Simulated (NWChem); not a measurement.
**One shape, several levels: C2H6AlFO (SMILES C[CH2][Al]([OH])[F])**

We compute a comparison of 3 runs (HF/def2-SVP, PBE0/def2-SVP, CCSD/6-31G*) of C2H6AlFO. 

The calculation is run with NWChem 7.3.0.

## 1. The system as given

C2H6AlFO has 11 atoms, charge 0, and is taken as a singlet. SMILES: `C[CH2][Al]([OH])[F]`. The shape is that of a PBE0-D4/def2-TZVP optimisation. This is one conformer, not always the lowest.

Bond lengths: C1–C2 1.529 Å, C2–Al3 1.940 Å, Al3–O4 1.690 Å, Al3–F5 1.654 Å, C1–H6 1.092 Å, C1–H7 1.094 Å, C1–H8 1.092 Å, C2–H9 1.097 Å, C2–H10 1.097 Å, O4–H11 0.956 Å. Some angles: C1–C2–Al3 115.7°, C2–Al3–O4 120.8°, C2–Al3–F5 120.6°, O4–Al3–F5 118.5°, C1–C2–H9 110.5°, C1–C2–H10 110.5°, Al3–C2–H9 107.5°, Al3–C2–H10 107.5°, C2–C1–H6 111.7°, C2–C1–H7 111.6°.

## 2. Energy and gradient at HF/def2-SVP (run 1)

The input, sp.nw:

```
start sp
title "C2H6AlFO"
memory total 2200 mb
charge 0
geometry units angstroms noautosym nocenter noautoz
C     -0.899700     0.186700    -1.220800
C     -0.558300     0.711500     0.173900
Al     0.863800    -0.228400     1.100600
O      1.656500    -1.532400     0.375200
F      1.327600     0.231500     2.620400
H     -1.218600    -0.857700    -1.192500
H     -1.706400     0.763500    -1.682300
H     -0.038900     0.232800    -1.891600
H     -1.444200     0.690900     0.820600
H     -0.278400     1.771300     0.128400
H      2.362100    -2.026600     0.788800
end
basis "ao basis" spherical bse
C library def2-SVP
Al library def2-SVP
O library def2-SVP
F library def2-SVP
H library def2-SVP
end
scf
thresh 1e-08
maxiter 80
end
task scf gradient
```

Run with:

```bash
$ nwchem sp.nw > sp.out
```

Output:

```text
[...]
  functions       =   104
[...]
  wavefunction    = RHF
[...]
         Total SCF energy =   -495.316303412772
      One-electron energy =  -1124.887853136627
      Two-electron energy =    409.432900158227
 Nuclear repulsion energy =    220.138649565628
        Time for solution =     11.6s
[...]
                         RHF ENERGY GRADIENTS
    atom               coordinates                        gradient
                 x          y          z           x          y          z
   1 C      -1.700186   0.352812  -2.306977    0.001784   0.000363   0.003508
   2 C      -1.055034   1.344540   0.328623    0.000579  -0.002442  -0.002886
   3 Al      1.632345  -0.431613   2.079832   -0.000135   0.001654   0.002471
   4 O       3.130331  -2.895816   0.709025   -0.012625   0.005854  -0.012167
   5 F       2.508800   0.437472   4.951838   -0.001091   0.000748  -0.000680
   6 H      -2.302820  -1.620818  -2.253498    0.000162  -0.000378   0.000017
   7 H      -3.224628   1.442806  -3.179086   -0.000551   0.000583  -0.000042
   8 H      -0.073510   0.439928  -3.574606    0.000304  -0.000214  -0.000058
   9 H      -2.729142   1.305612   1.550709    0.000322  -0.000165   0.000616
  10 H      -0.526100   3.347272   0.242641    0.000487   0.000016   0.000501
  11 H       4.463722  -3.829719   1.490616    0.010764  -0.006018   0.008720
[...]
```

Wall time 16 s (1 thread of Intel Xeon 6975P-C (Granite Rapids), shared host); peak memory 0.1 GiB.

## 3. Energy and forces at PBE0/def2-SVP (run 2)

The input, run.py:

```python
from ase import Atoms
from ase.calculators.nwchem import NWChem

molecule = Atoms(['C', 'C', 'Al', 'O', 'F', 'H', 'H', 'H', 'H', 'H', 'H'], positions=[
    [-0.899700, 0.186700, -1.220800],
    [-0.558300, 0.711500, 0.173900],
    [0.863800, -0.228400, 1.100600],
    [1.656500, -1.532400, 0.375200],
    [1.327600, 0.231500, 2.620400],
    [-1.218600, -0.857700, -1.192500],
    [-1.706400, 0.763500, -1.682300],
    [-0.038900, 0.232800, -1.891600],
    [-1.444200, 0.690900, 0.820600],
    [-0.278400, 1.771300, 0.128400],
    [2.362100, -2.026600, 0.788800],
])

calc = NWChem(
    label='job',
    theory='dft',
    memory='2200 mb',
    basis='def2-SVP',
    basispar='spherical bse',
    dft={'xc': 'pbe0', 'mult': '1', 'grid': 'fine', 'convergence': 'energy 1e-08', 'iterations': '100', 'mulliken': None},
)
molecule.calc = calc

forces = molecule.get_forces()
print(f"energy = {molecule.get_potential_energy():.6f} eV")
print("forces (eV/A):")
for s, f in zip(molecule.symbols, forces):
    print(f"{s:2s} {f[0]:10.5f} {f[1]:10.5f} {f[2]:10.5f}")
print("dipole (e A):", molecule.get_dipole_moment().round(4))
```

Run with:

```bash
$ export ASE_NWCHEM_COMMAND="nwchem PREFIX.nwi > PREFIX.nwo"
$ python run.py
```

Output:

```text
energy = -13518.504014 eV
forces (eV/A):
C     0.06114    0.11241    0.28287
C     0.13087   -0.24960   -0.16815
Al   -0.27989    0.09318   -0.33116
O     0.01538   -0.07945   -0.09945
F     0.15072    0.11169    0.43447
H    -0.09534   -0.28354   -0.00674
H    -0.21402    0.14203   -0.13879
H     0.22734    0.01275   -0.19849
H    -0.21932   -0.00339    0.18533
H     0.08186    0.27434    0.00715
H     0.14126   -0.13051    0.03296
dipole (e A): [-0.0027 -0.0656 -0.109 ]
```

The calculator wrote job.nwi:

```
title "job"

permanent_dir job

scratch_dir job

start job

geometry units angstrom nocenter noautosym noautoz
  C  -8.9970000000000006e-01 1.8670000000000000e-01 -1.2208000000000001e+00
  C  -5.5830000000000002e-01 7.1150000000000002e-01 1.7390000000000000e-01
  Al 8.6380000000000001e-01 -2.2839999999999999e-01 1.1006000000000000e+00
  O  1.6565000000000001e+00 -1.5324000000000000e+00 3.7519999999999998e-01
  F  1.3275999999999999e+00 2.3150000000000001e-01 2.6204000000000001e+00
  H  -1.2185999999999999e+00 -8.5770000000000002e-01 -1.1924999999999999e+00
  H  -1.7063999999999999e+00 7.6349999999999996e-01 -1.6822999999999999e+00
  H  -3.8899999999999997e-02 2.3280000000000001e-01 -1.8915999999999999e+00
  H  -1.4441999999999999e+00 6.9089999999999996e-01 8.2060000000000000e-01
  H  -2.7839999999999998e-01 1.7713000000000001e+00 1.2839999999999999e-01
  H  2.3620999999999999e+00 -2.0266000000000002e+00 7.8879999999999995e-01
end

memory 2200 mb

basis spherical bse noprint
   * library def2-SVP
end

dft
  xc pbe0
  mult 1
  grid fine
  convergence energy 1e-08
  iterations 100
  mulliken
end

task dft gradient
```

job.nwo, cut to the lines that bear on the results:

```text
[...]
         Total DFT energy =     -496.795863374602
[...]
  wavefunction    = closed shell
                         DFT ENERGY GRADIENTS
    atom               coordinates                        gradient
                 x          y          z           x          y          z
   1 C      -1.700186   0.352812  -2.306977   -0.001189  -0.002186  -0.005501
   2 C      -1.055034   1.344540   0.328623   -0.002545   0.004854   0.003270
   3 Al      1.632345  -0.431613   2.079832    0.005443  -0.001812   0.006440
[... 7 lines of this table left out ...]
  11 H       4.463722  -3.829719   1.490616   -0.002747   0.002538  -0.000641
[...]
```

Run time: 22 s. Hardware: 1 thread of Intel Xeon 6975P-C (Granite Rapids), shared host; peak memory 0.13 GiB.

## 4. The energy at CCSD/6-31G(d) (spherical functions) (run 3)

The input, run.py:

```python
from ase import Atoms
from ase.calculators.nwchem import NWChem

atoms = Atoms(['C', 'C', 'Al', 'O', 'F', 'H', 'H', 'H', 'H', 'H', 'H'], positions=[
    [-0.899700, 0.186700, -1.220800],
    [-0.558300, 0.711500, 0.173900],
    [0.863800, -0.228400, 1.100600],
    [1.656500, -1.532400, 0.375200],
    [1.327600, 0.231500, 2.620400],
    [-1.218600, -0.857700, -1.192500],
    [-1.706400, 0.763500, -1.682300],
    [-0.038900, 0.232800, -1.891600],
    [-1.444200, 0.690900, 0.820600],
    [-0.278400, 1.771300, 0.128400],
    [2.362100, -2.026600, 0.788800],
])

calc = NWChem(
    label='c2h6alfo',
    theory='ccsd',
    memory='2200 mb',
    basis='6-31G*',
    basispar='spherical bse',
    scf={'nopen': '0', 'rhf': None, 'thresh': '1e-08', 'maxiter': '80'},
    ccsd={'freeze': 'core 9', 'maxiter': '60'},
    task='energy',
)
atoms.calc = calc

print("Total energy (eV):", round(atoms.get_potential_energy(), 6))
```

Run with:

```bash
$ export ASE_NWCHEM_COMMAND="nwchem PREFIX.nwi > PREFIX.nwo"
$ python run.py
```

Output:

```text
Total energy (eV): -13504.108179
```

The calculator wrote c2h6alfo.nwi:

```
title "c2h6alfo"

permanent_dir c2h6alfo

scratch_dir c2h6alfo

start c2h6alfo

geometry units angstrom nocenter noautosym noautoz
  C  -8.9970000000000006e-01 1.8670000000000000e-01 -1.2208000000000001e+00
  C  -5.5830000000000002e-01 7.1150000000000002e-01 1.7390000000000000e-01
  Al 8.6380000000000001e-01 -2.2839999999999999e-01 1.1006000000000000e+00
  O  1.6565000000000001e+00 -1.5324000000000000e+00 3.7519999999999998e-01
  F  1.3275999999999999e+00 2.3150000000000001e-01 2.6204000000000001e+00
  H  -1.2185999999999999e+00 -8.5770000000000002e-01 -1.1924999999999999e+00
  H  -1.7063999999999999e+00 7.6349999999999996e-01 -1.6822999999999999e+00
  H  -3.8899999999999997e-02 2.3280000000000001e-01 -1.8915999999999999e+00
  H  -1.4441999999999999e+00 6.9089999999999996e-01 8.2060000000000000e-01
  H  -2.7839999999999998e-01 1.7713000000000001e+00 1.2839999999999999e-01
  H  2.3620999999999999e+00 -2.0266000000000002e+00 7.8879999999999995e-01
end

memory 2200 mb

basis spherical bse noprint
   * library 6-31G*
end

scf
  nopen 0
  rhf
  thresh 1e-08
  maxiter 80
end
ccsd
  freeze core 9
  maxiter 60
end

task ccsd energy
```

c2h6alfo.nwo, cut to the lines that bear on the results:

```text
[...]
      One-electron energy =  -1125.411153399629
[... 1 line left out ...]
 Nuclear repulsion energy =    220.138649565627
[... 42 lines left out ...]
                       ROHF Final Molecular Orbital Analysis
[... 267 lines left out ...]
 MP2 Corr. energy:             -0.665791080045574
[...]
             energy      energy      error      ampl     ampl      Block
[... 6 lines left out ...]
[...]
 Total CCSD energy:           -496.266826221484450
[...]
```

Wall time 1.7 min (1 thread of Intel Xeon 6975P-C (Granite Rapids), shared host); peak memory 0.25 GiB.

## 5. Overview of the runs

```
run                              level  iteration cap  module  energy (Eh)  dipole moment (D)  HOMO energy (eV)  LUMO energy (eV)  wall time
  1                        HF/def2-SVP             80     scf  -495.316303               0.54            -11.29              2.74       16 s
  2                      PBE0/def2-SVP            100     dft  -496.795863               0.61             -8.07              0.00       22 s
  3  CCSD/6-31G* (spherical functions)             80    ccsd  -496.266826                  –            -11.20              2.91    1.7 min
```

## 6. What came out

```
                                          quantity          value
                               run 3: total energy  -496.26683 Eh
        run 3: HOMO energy (Hartree–Fock orbitals)      -11.20 eV
        run 3: LUMO energy (Hartree–Fock orbitals)        2.91 eV
      run 3: HOMO–LUMO gap (Hartree–Fock orbitals)       14.11 eV
run 3: correlation energy (9 core orbitals frozen)     -702.1 mEh
```

All runs together took 2.3 min, the longest 1.7 min.
